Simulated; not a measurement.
# Na2Hg: one candidate structure

Aim: relax Na2Hg from this start, AlB2 type (P6/mmm, No. 191), and see where it ends.

Method: DFT PBE, scalar-relativistic, plane waves, PAW.

### Step 1. The starting structure

Symmetry: P6/mmm, No. 191, hexagonal system. The conventional cell has a = 4.055 Å, b = 4.055 Å, c = 4.378 Å, α = 90.00°, β = 90.00°, γ = 120.00°. Around Na (site symmetry -6m2) lie 3 Na at 2.34 Å. Hg (site symmetry 6/mmm) is surrounded by 12 Na at 3.21 Å.

As a file:

```cif
data_structure
_symmetry_space_group_name_H-M 'P6/mmm'
_symmetry_Int_Tables_number 191
_cell_length_a 4.0551
_cell_length_b 4.0551
_cell_length_c 4.3785
_cell_angle_alpha 90.000
_cell_angle_beta 90.000
_cell_angle_gamma 120.000
_cell_volume 62.35
loop_
_atom_site_label
_atom_site_type_symbol
_atom_site_symmetry_multiplicity
_atom_site_Wyckoff_symbol
_atom_site_fract_x
_atom_site_fract_y
_atom_site_fract_z
_atom_site_occupancy
Na1 Na 2 d 0.33333 0.66667 0.50000 1
Hg1 Hg 1 a 0.00000 0.00000 0.00000 1
```

This is candidate A: AlB2 type (P6/mmm, No. 191).

### Step 2. Quick check of gap, pressure and forces (candidate A)

input.yaml reads:

```yaml
crystal:
  lattice:
    - [4.0551363372, 0.0, 0.0]
    - [-2.0275681686, 3.5118510839, 0.0]
    - [0.0, 0.0, 4.3784694671]
  atoms:
    - { symbol: Na, position: [0.3333333333, 0.6666666667, 0.5] }
    - { symbol: Na, position: [0.6666666667, 0.3333333333, 0.5] }
    - { symbol: Hg, position: [0.0, 0.0, 0.0] }
basis:
  ecutwfc: 420
kpoints:
  mp_grid: { grid: [6, 6, 4] }
hamiltonian:
  xc: pbe
scf:
  occupations: { method: gaussian, width: 0.1 }
  lower_state_search: "off"
output:
  forces: true
  stress: true
  eigenvalues: true
```

The run is started by

```sh
dft run input.yaml --threads 1 --pin off --max-ram 2560MiB --backend cpu --events-out ev --progress --plain --runs-dir out
```

Standard output (excerpt; [...] marks lines left out):

```text
[...]
SCF converged after 6 iterations
Free energy (F): -16785.220225 eV
[...]
E sigma→0 (E₀):  -16785.215600 eV
Entropy (-TS):   -0.009249 eV (-3.083 meV/atom)
Fermi energy:    9.094029 eV
[...]
--- Forces (eV/Å), atoms counted from 1 ---
  atom   1  Na     0.00000000    -0.00000000     0.00000000
  atom   2  Na     0.00000000     0.00000000    -0.00000000
  atom   3  Hg    -0.00000000     0.00000000     0.00000000
[...]
--- Stress (GPa, compression-positive) ---
       12.905830       0.000000       0.000000
       -0.000000      12.905830       0.000000
        0.000000       0.000000       0.570035
  P = ⅓ Tr σ = 8.7939 GPa (87.939 kbar)
--- Band table (eV; the first three rows and the last of 21) ---
  k-point 0: bands = ["-106.1075", "-54.5541", "-54.5134", "-54.5134", "-44.7112", "-44.4824", "-16.8922", "-16.8922", "-16.5176", "-16.3023", "-16.2850", "-16.2850", "1.8105", "2.0452", "2.0452", "2.0886", "2.0886", "2.1612", "10.5986", "12.6246", "13.8874", "13.8874", "16.9398"]
[...]
```

Run time: 1.6 s. Hardware: 1 thread of Arm Neoverse V1, shared host; peak memory 0.3 GiB.

From the probe: pressure 8.8 GPa, largest force 0.00 eV/Å, gap on this mesh none (metal). With stress or forces this large, a rough relaxation on a coarse mesh goes ahead of the careful one.

### Step 3. Rough relaxation on the coarse mesh (candidate A)

Edit input.yaml of step 2 so:

```diff
@@ -22 +22,6 @@
   eigenvalues: true
+relax:
+  adjacent_minimum: "off"
+  f_tol: 0.04
+  max_steps: 70
+  cell: { stress_tol: 0.4 }
```

The run is started by

```sh
dft run input.yaml --threads 1 --pin off --max-ram 2560MiB --backend cpu --events-out ev --progress --plain --runs-dir out
```

Standard output:

```text
Warning: RAYON_NUM_THREADS=1 ignored (pool sized by the plan → 1); use --threads N
Engine: dft, aarch64-unknown-linux-gnu
Pseudopotentials: kind: paw
Pseudopotential: Na, paw, valence charge 9, recommended cutoff 420 eV (normal), Na.paw
Pseudopotential: Hg, paw, valence charge 20, recommended cutoff 420 eV (normal), Hg.paw
Functional definition: PBE
  parameter kappa = 0.804
  parameter beta = 0.06672455060314922
  exchange = pbe_x(kappa = kappa, mu = beta*pi^2/3)
  correlation = pbe_c(beta = beta)
Crystal: 3 atoms, lattice volume = 62.354 Å³
Basis set: ecut = 420 eV, 1203 PW (Γ), exchange–correlation on 60×60×60 points (8 copies of the dense FFT grid, shifted against one another)
Bands: 23, of which v1, the nominal top of the filled ones, is band 19 counted from 1 (18 counted from 0)
Symmetry: 24 space group operations
Space group: P6/mmm (ITA 191), of the structure as read, at distance tolerance 4.0e-5 Å
k-points: 21 of 144
Non-local potential: Na, projectors of the file, l = 0: 3, l = 1: 2, l = 2: 1
Non-local potential: Hg, projectors of the file, l = 0: 3, l = 1: 2, l = 2: 2, l = 3: 1
PAW form: soft (Blöchl's): semilocal exchange-correlation on the pseudo side does not see the compensation charge
PAW one-centre angular grid: Na, 110 points (default); XC on 64 Gauss nodes
PAW one-centre angular grid: Hg, 590 points (default); XC on 64 Gauss nodes
Initial density: superposition of atomic densities (neutral atoms: chi_scale 0, normalization atom), corrected by the library's trained network
Initial wavefunctions: pseudopotential atomic-orbital guess
Functional: x = pbe(κ = 0.804, μ = 0.2195149727645171), c = pbe(β = 0.06672455060314922)
SCF iter   1: F=—  HF=-16785.219708 eV  |F-HF|=—  |Δ(HF+E_count)|=         —  Δρ=1.24e-3  dr2=1.24e-3  ethr=1.77e-3  ⟨swp⟩=5.2  Hψ=1893  notcnv=0
preconditioner: auto → Resta (q_TF=auto, 2.512 Å⁻¹)  ε∞=4.2  [insulator: Δε(μ)=0.166 eV  Ē_g=9.845 eV  σ=0.100 eV  W_gap=0.62  n_scr=20 (ndim 8)  ℏωp=17.6 eV  f_vac=0.000  D(μ)=1.87/eV (n_scr^D=20)  ε∞_Penn≈4.2]
SCF iter   2: F=—  HF=-16785.220233 eV  |F-HF|=—  |Δ(HF+E_count)|=   5.25e-4  Δρ=6.93e-4  dr2=4.38e-4  ethr=3.27e-6  ⟨swp⟩=3.0  Hψ=1088  notcnv=0
SCF iter   3: F=—  HF=-16785.220258 eV  |F-HF|=—  |Δ(HF+E_count)|=   2.47e-5  Δρ=1.25e-4  dr2=1.32e-5  ethr=1.15e-6  ⟨swp⟩=2.0  Hψ=557  notcnv=0
SCF iter   4: F=—  HF=-16785.220225 eV  |F-HF|=—  |Δ(HF+E_count)|=   3.25e-5  Δρ=4.87e-5  dr2=1.94e-6  ethr=3.47e-8  ⟨swp⟩=2.0  Hψ=756  notcnv=0
SCF iter   5: F=—  HF=-16785.220225 eV  |F-HF|=—  |Δ(HF+E_count)|=   1.93e-7  Δρ=1.62e-5  dr2=1.51e-7  ethr=5.12e-9  ⟨swp⟩=2.0  Hψ=854  notcnv=0
SCF iter   6: F=-16785.220225 eV  HF=-16785.220225 eV  |F-HF|=1.42e-9  |Δ(HF+E_count)|=   2.51e-8  Δρ=4.54e-6  dr2=1.17e-8  ethr=2.63e-10  ⟨swp⟩=4.7  Hψ=1548  notcnv=0
SCF 1 converged in 6 iterations: F = -16785.220225 eV  dr2 = 1.17e-8
relax step   1: F+E_penalty+E_count = -16785.22022483 eV  Δ(F+E_penalty+E_count) = +0.000e0 eV  max|allowed force component| = 2.776e-17 eV/Å  Δτ_max = 0.0000 Å  P = +8.794 GPa  Ω = 62.354 Å³  (6 SCF iters, dr2 threshold 1.00e-7 eV, accepted)
Crystal: 3 atoms, lattice volume = 66.755 Å³
Basis set: ecut = 420 eV, 1269 PW (Γ), exchange–correlation on 60×60×60 points (8 copies of the dense FFT grid, shifted against one another)
Initial density: handed on by an earlier stage of this run
Initial wavefunctions: those handed on with the density
iter 1 solved again at ethr=1.13e-4 eV; its pass at ethr=3.10e-3 eV (dr2=4.29e-2 eV) is discarded
SCF iter   1: F=—  HF=-16785.608900 eV  |F-HF|=—  |Δ(HF+E_count)|=         —  Δρ=5.32e-3  dr2=4.25e-2  ethr=1.13e-4  ⟨swp⟩=1.0  Hψ=2428  notcnv=0
preconditioner: auto → Resta (q_TF=auto, 2.484 Å⁻¹)  ε∞=4.1  [insulator: Δε(μ)=0.329 eV  Ē_g=9.735 eV  σ=0.100 eV  W_gap=0.58  n_scr=20 (ndim 8)  ℏωp=17.0 eV  f_vac=0.000  D(μ)=1.77/eV (n_scr^D=8)  ε∞_Penn≈4.1]
SCF iter   2: F=—  HF=-16785.597419 eV  |F-HF|=—  |Δ(HF+E_count)|=   1.15e-2  Δρ=2.40e-3  dr2=8.37e-3  ethr=1.12e-4  ⟨swp⟩=2.0  Hψ=584  notcnv=0
SCF iter   3: F=—  HF=-16785.594861 eV  |F-HF|=—  |Δ(HF+E_count)|=   2.56e-3  Δρ=5.61e-4  dr2=3.40e-4  ethr=2.20e-5  ⟨swp⟩=1.8  Hψ=580  notcnv=0
SCF iter   4: F=—  HF=-16785.594843 eV  |F-HF|=—  |Δ(HF+E_count)|=   1.82e-5  Δρ=1.60e-4  dr2=1.50e-5  ethr=8.95e-7  ⟨swp⟩=2.0  Hψ=653  notcnv=0
SCF iter   5: F=—  HF=-16785.594872 eV  |F-HF|=—  |Δ(HF+E_count)|=   2.95e-5  Δρ=4.89e-5  dr2=1.69e-6  ethr=3.95e-8  ⟨swp⟩=2.0  Hψ=650  notcnv=0
SCF iter   6: F=-16785.594872 eV  HF=-16785.594872 eV  |F-HF|=5.33e-8  |Δ(HF+E_count)|=   3.28e-7  Δρ=1.45e-5  dr2=1.28e-7  ethr=7.89e-10  ⟨swp⟩=5.4  Hψ=1961  notcnv=0
SCF 2 converged in 6 iterations: F = -16785.594872 eV  dr2 = 1.28e-7
relax step   2: F+E_penalty+E_count = -16785.59487169 eV  Δ(F+E_penalty+E_count) = -3.746e-1 eV  max|allowed force component| = 2.544e-17 eV/Å  Δτ_max = 0.0000 Å  P = +6.076 GPa  Ω = 66.755 Å³  energy of the carried Pulay correction = -6.274e-4 eV  (6 SCF iters, dr2 threshold 3.00e-7 eV, accepted)
Crystal: 3 atoms, lattice volume = 71.564 Å³
Basis set: ecut = 420 eV, 1389 PW (Γ), exchange–correlation on 60×60×60 points (8 copies of the dense FFT grid, shifted against one another)
iter 1 solved again at ethr=9.99e-5 eV; its pass at ethr=3.10e-3 eV (dr2=3.80e-2 eV) is discarded
SCF iter   1: F=—  HF=-16785.945075 eV  |F-HF|=—  |Δ(HF+E_count)|=         —  Δρ=4.95e-3  dr2=3.82e-2  ethr=9.99e-5  ⟨swp⟩=1.0  Hψ=2699  notcnv=0
preconditioner: auto → Resta (q_TF=auto, 2.455 Å⁻¹)  ε∞=4.0  [insulator: Δε(μ)=0.166 eV  Ē_g=9.480 eV  σ=0.100 eV  W_gap=0.72  n_scr=20 (ndim 8)  ℏωp=16.4 eV  f_vac=0.000  D(μ)=1.08/eV (n_scr^D=8)  ε∞_Penn≈4.0]
SCF iter   2: F=—  HF=-16785.934089 eV  |F-HF|=—  |Δ(HF+E_count)|=   1.10e-2  Δρ=2.39e-3  dr2=8.94e-3  ethr=9.99e-5  ⟨swp⟩=2.0  Hψ=595  notcnv=0
SCF iter   3: F=—  HF=-16785.930798 eV  |F-HF|=—  |Δ(HF+E_count)|=   3.29e-3  Δρ=5.67e-4  dr2=6.23e-4  ethr=2.35e-5  ⟨swp⟩=2.0  Hψ=571  notcnv=0
SCF iter   4: F=—  HF=-16785.930585 eV  |F-HF|=—  |Δ(HF+E_count)|=   2.13e-4  Δρ=1.37e-4  dr2=9.88e-6  ethr=1.64e-6  ⟨swp⟩=2.0  Hψ=647  notcnv=0
SCF iter   5: F=—  HF=-16785.930571 eV  |F-HF|=—  |Δ(HF+E_count)|=   1.35e-5  Δρ=3.09e-5  dr2=6.38e-7  ethr=2.60e-8  ⟨swp⟩=2.2  Hψ=874  notcnv=0
SCF iter   6: F=-16785.930571 eV  HF=-16785.930571 eV  |F-HF|=1.11e-8  |Δ(HF+E_count)|=   5.30e-9  Δρ=9.17e-6  dr2=3.53e-8  ethr=7.89e-10  ⟨swp⟩=5.8  Hψ=1831  notcnv=0
SCF 3 converged in 6 iterations: F = -16785.930571 eV  dr2 = 3.53e-8
relax step   3: F+E_penalty+E_count = -16785.93057142 eV  Δ(F+E_penalty+E_count) = -3.357e-1 eV  max|allowed force component| = 5.705e-17 eV/Å  Δτ_max = 0.0000 Å  P = +3.480 GPa  Ω = 71.564 Å³  energy of the carried Pulay correction = -1.267e-3 eV  (6 SCF iters, dr2 threshold 3.00e-7 eV, accepted)
[... from here on, the SCF cycles and remarks between the steps are left out ...]
relax step   4: F+E_penalty+E_count = -16786.19574617 eV  Δ(F+E_penalty+E_count) = -2.652e-1 eV  max|allowed force component| = 4.934e-17 eV/Å  Δτ_max = 0.0000 Å  P = +1.547 GPa  Ω = 74.961 Å³  energy of the carried Pulay correction = -1.694e-3 eV  (6 SCF iters, dr2 threshold 3.00e-7 eV, accepted)
relax step   5: F+E_penalty+E_count = -16786.43109138 eV  Δ(F+E_penalty+E_count) = -2.353e-1 eV  max|allowed force component| = 2.544e-17 eV/Å  Δτ_max = 0.0000 Å  P = +0.104 GPa  Ω = 75.836 Å³  energy of the carried Pulay correction = -1.804e-3 eV  (5 SCF iters, dr2 threshold 3.00e-7 eV, accepted)
relax step   6: F+E_penalty+E_count = -16786.56202806 eV  Δ(F+E_penalty+E_count) = -1.309e-1 eV  max|allowed force component| = 1.388e-17 eV/Å  Δτ_max = 0.0000 Å  P = -0.438 GPa  Ω = 74.200 Å³  energy of the carried Pulay correction = -1.610e-3 eV  (6 SCF iters, dr2 threshold 3.00e-7 eV, accepted)
relax step   7: F+E_penalty+E_count = -16786.59974777 eV  Δ(F+E_penalty+E_count) = -3.772e-2 eV  max|allowed force component| = 7.710e-18 eV/Å  Δτ_max = 0.0000 Å  P = -0.264 GPa  Ω = 71.437 Å³  energy of the carried Pulay correction = -1.267e-3 eV  (6 SCF iters, dr2 threshold 3.00e-7 eV, accepted)
relax step   8: F+E_penalty+E_count = -16786.60085627 eV  Δ(F+E_penalty+E_count) = -1.108e-3 eV  max|allowed force component| = 3.084e-17 eV/Å  Δτ_max = 0.0000 Å  P = +0.032 GPa  Ω = 71.235 Å³  energy of the carried Pulay correction = -1.241e-3 eV  (4 SCF iters, dr2 threshold 3.00e-7 eV, accepted)
relax step   9: F+E_penalty+E_count = -16786.70672246 eV  Δ(F+E_penalty+E_count) = -1.059e-1 eV  max|allowed force component| = 1.542e-17 eV/Å  Δτ_max = 0.0000 Å  P = +2.440 GPa  Ω = 71.235 Å³  stress off target by 3.57e0 GPa  SCF on the basis re-selected at this cell (its energy is not comparable with the rows above)  (7 SCF iters)
relax step  10: F+E_penalty+E_count = -16786.76842224 eV  Δ(F+E_penalty+E_count) = -6.170e-2 eV  max|allowed force component| = 3.855e-17 eV/Å  Δτ_max = 0.0000 Å  P = +1.325 GPa  Ω = 74.787 Å³  energy of the carried Pulay correction = -5.453e-4 eV  (6 SCF iters, dr2 threshold 3.00e-7 eV, accepted)
relax step  11: F+E_penalty+E_count = -16786.80497996 eV  Δ(F+E_penalty+E_count) = -3.656e-2 eV  max|allowed force component| = 3.084e-17 eV/Å  Δτ_max = 0.0000 Å  P = +0.315 GPa  Ω = 79.209 Å³  energy of the carried Pulay correction = -1.603e-3 eV  (6 SCF iters, dr2 threshold 3.00e-7 eV, accepted)
relax step  12: F+E_penalty+E_count = -16786.80617827 eV  Δ(F+E_penalty+E_count) = -1.198e-3 eV  max|allowed force component| = 6.014e-17 eV/Å  Δτ_max = 0.0000 Å  P = -0.050 GPa  Ω = 80.902 Å³  energy of the carried Pulay correction = -2.073e-3 eV  (5 SCF iters, dr2 threshold 3.00e-7 eV, accepted)
iter 1 solved again at ethr=4.36e-8 eV; its pass at ethr=3.10e-3 eV (dr2=1.66e-5 eV) is discarded
SCF iter   1: F=—  HF=-16786.803169 eV  |F-HF|=—  |Δ(HF+E_count)|=         —  Δρ=6.23e-4  dr2=9.33e-6  ethr=4.36e-8  ⟨swp⟩=3.1  Hψ=3096  notcnv=0
preconditioner: auto → Resta (q_TF=auto, 2.405 Å⁻¹)  ε∞=4.0  [insulator: Δε(μ)=0.127 eV  Ē_g=8.899 eV  σ=0.100 eV  W_gap=0.63  n_scr=26 (ndim 8)  ℏωp=15.4 eV  f_vac=0.000  D(μ)=0.59/eV (n_scr^D=0)  ε∞_Penn≈4.0]
SCF iter   2: F=—  HF=-16786.806492 eV  |F-HF|=—  |Δ(HF+E_count)|=   3.32e-3  Δρ=3.14e-4  dr2=2.24e-6  ethr=2.45e-8  ⟨swp⟩=2.0  Hψ=777  notcnv=0
SCF iter   3: F=—  HF=-16786.807502 eV  |F-HF|=—  |Δ(HF+E_count)|=   1.01e-3  Δρ=3.62e-5  dr2=6.69e-8  ethr=5.90e-9  ⟨swp⟩=2.0  Hψ=799  notcnv=0
SCF iter   4: F=—  HF=-16786.807515 eV  |F-HF|=—  |Δ(HF+E_count)|=   1.30e-5  Δρ=3.61e-6  dr2=1.13e-8  ethr=1.76e-10  ⟨swp⟩=2.0  Hψ=799  notcnv=0
SCF iter   5: F=—  HF=-16786.807515 eV  |F-HF|=—  |Δ(HF+E_count)|=   1.49e-8  Δρ=1.25e-6  dr2=2.09e-9  ethr=2.99e-11  ⟨swp⟩=3.0  Hψ=864  notcnv=0
SCF iter   6: F=-16786.807515 eV  HF=-16786.807515 eV  |F-HF|=7.28e-12  |Δ(HF+E_count)|=  7.28e-12  Δρ=3.47e-7  dr2=1.32e-10  ethr=5.05e-12  ⟨swp⟩=4.0  Hψ=1479  notcnv=0
SCF 13 converged in 6 iterations: F = -16786.807515 eV  dr2 = 1.32e-10
relax step  13: F+E_penalty+E_count = -16786.80751452 eV  Δ(F+E_penalty+E_count) = -1.336e-3 eV  max|allowed force component| = 4.318e-17 eV/Å  Δτ_max = 0.0000 Å  P = -0.052 GPa  Ω = 80.902 Å³  stress off target by 1.67e-1 GPa  SCF on the basis re-selected at this cell (its energy is not comparable with the rows above)  (6 SCF iters)
basis re-selected at this cell: Δ(F+E_penalty+E_count) = -1.336e-3 eV, ΔP = -0.002 GPa vs the last step (what re-selecting the basis moved, of the pressure what is left beyond the Pulay correction that the steps carried, after the strain that the cell walked since its last selection, with what the two solves' SCF thresholds leave and, on support functions, any second-order correction that the steps lacked; it is no measure of the basis error at this ecutwfc). This SCF's stress stands 1.67e-1 GPa from its target on what of the cell is left free (relax.cell.stress_tol is 4.00e-1 GPa) and its largest allowed force component is 4.32e-17 eV/Å (relax.f_tol is 4.00e-2 eV/Å): within both
SCF converged after 6 iterations
Free energy (F): -16786.807515 eV
Harris-Foulkes:  -16786.807515 eV  (|F-HF|=7.28e-12)
Internal energy: -16786.804548 eV  (E = F + TS)
E sigma→0 (E₀):  -16786.806031 eV
Entropy (-TS):   -0.002966 eV (-0.989 meV/atom)
Fermi energy:    6.276608 eV
--- Per-component energies (eV) ---
  E_band       = -956.547604
  E_kinetic    = 845.120575
  E_local      = -5880.425113  (includes V_loc(G=0)·N_el)
  E_nonlocal   = 301.628904
  E_hartree    = 2330.607312
  E_xc         = -298.460418
  E_vxc        = -362.517615  (∫ρ·V_xc dr)
  E_paw        = -10470.542290  (= ΣΔE_a)
  E_vpaw       = -521.570396  (= ΣTr[D̂ρ^β])
  E_aug_tail   = 0.000870  (compensation charges beyond the density's cutoff)
  E_ewald      = -3614.734389
  E_smearing   = -0.002966  (= −TS)
  E_closure    = -0.000000  (closes the sum)
  Σ components = -16786.807515   (vs F -16786.807515, Δ=0.00e0)
--- Forces (eV/Å), atoms counted from 1 ---
  atom   1  Na     0.00000000     0.00000000    -0.00000000
  atom   2  Na    -0.00000000    -0.00000000     0.00000000
  atom   3  Hg     0.00000000     0.00000000     0.00000000
  max |Σ_I F_I| component: 9.25e-18 eV/Å
--- Stress (GPa, compression-positive) ---
        0.005609       0.000000      -0.000000
        0.000000       0.005609      -0.000000
       -0.000000      -0.000000      -0.167007
  P = ⅓ Tr σ = -0.0519 GPa (-0.519 kbar)
--- Band table (eV; the first three rows and the last of 21) ---
  k-point 0: bands = ["-108.5358", "-56.9907", "-56.9907", "-56.8951", "-46.6089", "-46.5934", "-18.5757", "-18.5757", "-18.5079", "-18.4864", "-18.4835", "-18.4835", "-0.7216", "-0.4788", "-0.4788", "-0.1222", "-0.1222", "0.2489", "7.8477", "7.8477", "8.4110", "10.0137", "10.0137"]
  k-point 1: bands = ["-108.5357", "-56.9904", "-56.9904", "-56.8989", "-46.6078", "-46.5923", "-18.5726", "-18.5726", "-18.5328", "-18.5076", "-18.4815", "-18.4815", "-0.4447", "-0.4447", "-0.3397", "-0.3344", "-0.3344", "1.0812", "8.5705", "8.8342", "8.8342", "9.4083", "10.6287"]
  k-point 2: bands = ["-108.5357", "-56.9901", "-56.9901", "-56.9029", "-46.6066", "-46.5913", "-18.5695", "-18.5695", "-18.5576", "-18.5288", "-18.4795", "-18.4795", "-0.5279", "-0.5279", "-0.4103", "-0.4103", "-0.0714", "3.2271", "5.0460", "10.5083", "10.5083", "10.8766", "12.4056"]
  k-point 20: bands = ["-108.5357", "-56.9901", "-56.9901", "-56.9028", "-46.5990", "-46.5990", "-18.5822", "-18.5431", "-18.5431", "-18.5250", "-18.5250", "-18.4673", "-0.5581", "-0.5581", "-0.3865", "-0.3865", "0.0232", "3.9888", "6.3399", "7.2335", "7.2335", "9.3249", "9.3249"]
--- Relaxed structure (11 steps of the walk, 11 accepted, 2 SCFs on fresh bases) ---
  F+E_penalty+E_count = -16786.80751452 eV   max|allowed force component| = 4.318e-17 eV/Å   (the final SCF, on the basis selected at the relaxed cell)
  cell:  # Å, volume = 80.9021 Å³
    - [5.230463234549625, -1.437741625872102e-32, -5.2310040084991085e-18]
    - [-2.6152316172748127, 4.5297140346805005, 2.615502004249553e-18]
    - [-5.648094029080117e-18, 1.888752572198313e-49, 3.414669847234659]
  atoms:
    - { symbol: Na, position: [0.3333333333333333, 0.6666666666666666, 0.49999999999999994] }
    - { symbol: Na, position: [0.6666666666666666, 0.3333333333333333, 0.49999999999999994] }
    - { symbol: Hg, position: [-3.3686456557236316e-34, 1.5081241261631415e-34, 0.0] }
```

Run time: 26 s. Hardware: 1 thread of Arm Neoverse V1, shared host; peak memory 0.34 GiB.

The steps of the relaxation:

| step | energy from step 1 (eV/cell) | largest force component (eV/Å) | pressure (GPa) | volume (Å³) |
| --- | --- | --- | --- | --- |
| 1 | 0.0000 | 0.0000 | 8.79 | 62.35 |
| 2 | -0.3746 | 0.0000 | 6.08 | 66.75 |
| 3 | -0.7103 | 0.0000 | 3.48 | 71.56 |
| 4 | -0.9755 | 0.0000 | 1.55 | 74.96 |
| 5 | -1.2109 | 0.0000 | 0.10 | 75.84 |
| 6 | -1.3418 | 0.0000 | -0.44 | 74.20 |
| 7 | -1.3795 | 0.0000 | -0.26 | 71.44 |
| 8 | -1.3806 | 0.0000 | 0.03 | 71.24 |
| 9 | -1.4865 | 0.0000 | 2.44 | 71.24 |
| 10 | -1.5482 | 0.0000 | 1.33 | 74.79 |
| 11 | -1.5848 | 0.0000 | 0.31 | 79.21 |
| 12 | -1.5860 | 0.0000 | -0.05 | 80.90 |
| 13 | -1.5873 | 0.0000 | -0.05 | 80.90 |

Step 1 is the start. Steps 9, 13 each repeat the geometry before them on a plane-wave basis chosen anew, so the energy can jump there without any move.

|  | before | after | change |
| --- | --- | --- | --- |
| a (Å) | 4.055 | 5.230 | +29.0 % |
| b (Å) | 4.055 | 5.230 | +29.0 % |
| c (Å) | 4.378 | 3.415 | -22.0 % |
| volume (Å³/atom) | 20.78 | 26.97 | +29.7 % |
| shortest distance (Å) | 2.341 | 3.020 | +29.0 % |
| space group (0.01 Å) | P6/mmm | P6/mmm | same |

The run keeps the 24 symmetry operations of the start, so it could not have lowered the symmetry.

### Step 4. Rough relaxation on the coarse mesh (candidate A)

Edit input.yaml of step 3 so:

```diff
@@ -2,5 +2,5 @@
   lattice:
-    - [4.0551363372, 0.0, 0.0]
-    - [-2.0275681686, 3.5118510839, 0.0]
-    - [0.0, 0.0, 4.3784694671]
+    - [5.2304632345, 0.0, 0.0]
+    - [-2.6152316173, 4.5297140347, 0.0]
+    - [0.0, 0.0, 3.4146698472]
   atoms:
@@ -12,3 +12,3 @@
 kpoints:
-  mp_grid: { grid: [6, 6, 4] }
+  mp_grid: { grid: [6, 6, 6] }
 hamiltonian:
```

The run is started by

```sh
dft run input.yaml --threads 1 --pin off --max-ram 2560MiB --backend cpu --events-out ev --progress --plain --runs-dir out
```

Standard output (excerpt; [...] marks lines left out):

```text
Warning: RAYON_NUM_THREADS=1 ignored (pool sized by the plan → 1); use --threads N
[...]
[... 4 set-up lines as earlier in the session ...]
[...]
Crystal: 3 atoms, lattice volume = 80.902 Å³
[...]
  cell:  # Å, volume = 79.9617 Å³
    - [5.293506942458099, 2.9215369818028944e-11, 0.0]
    - [-2.6467534712543506, 4.584311487263396, 0.0]
    - [0.0, 0.0, 3.295066234879439]
  atoms:
    - { symbol: Na, position: [0.33333333333333326, 0.6666666666666665, 0.49999999999999994] }
    - { symbol: Na, position: [0.6666666666666666, 0.3333333333333333, 0.49999999999999994] }
    - { symbol: Hg, position: [-2.7274234573688465e-35, -3.3069317419010554e-35, 0.0] }
```

Run time: 12 s. Hardware: 1 thread of Arm Neoverse V1, shared host; peak memory 0.35 GiB.

Step by step:

| step | E - E(step 1) (eV/cell) | largest force component (eV/Å) | pressure (GPa) | volume (Å³) |
| --- | --- | --- | --- | --- |
| 1 | 0.0000 | 0.0000 | -0.15 | 80.90 |
| 2 | -0.0141 | 0.0000 | -0.06 | 80.38 |
| 3 | -0.0169 | 0.0000 | 0.04 | 79.96 |
| 4 | -0.0167 | 0.0000 | 0.04 | 79.96 |

Step 1 is the start. Step 4 repeats the geometry before it on a plane-wave basis chosen anew for that cell, so its energy need not be comparable with the rows above.

|  | before | after | change |
| --- | --- | --- | --- |
| a (Å) | 5.230 | 5.294 | +1.2 % |
| b (Å) | 5.230 | 5.294 | +1.2 % |
| c (Å) | 3.415 | 3.295 | -3.5 % |
| volume (Å³/atom) | 26.97 | 26.65 | -1.2 % |
| shortest distance (Å) | 3.020 | 3.056 | +1.2 % |
| space group (0.01 Å) | P6/mmm | P6/mmm | same |

The run keeps the 24 symmetry operations of the start, so it could not have lowered the symmetry.

(Part 1 of 2 ends here.)
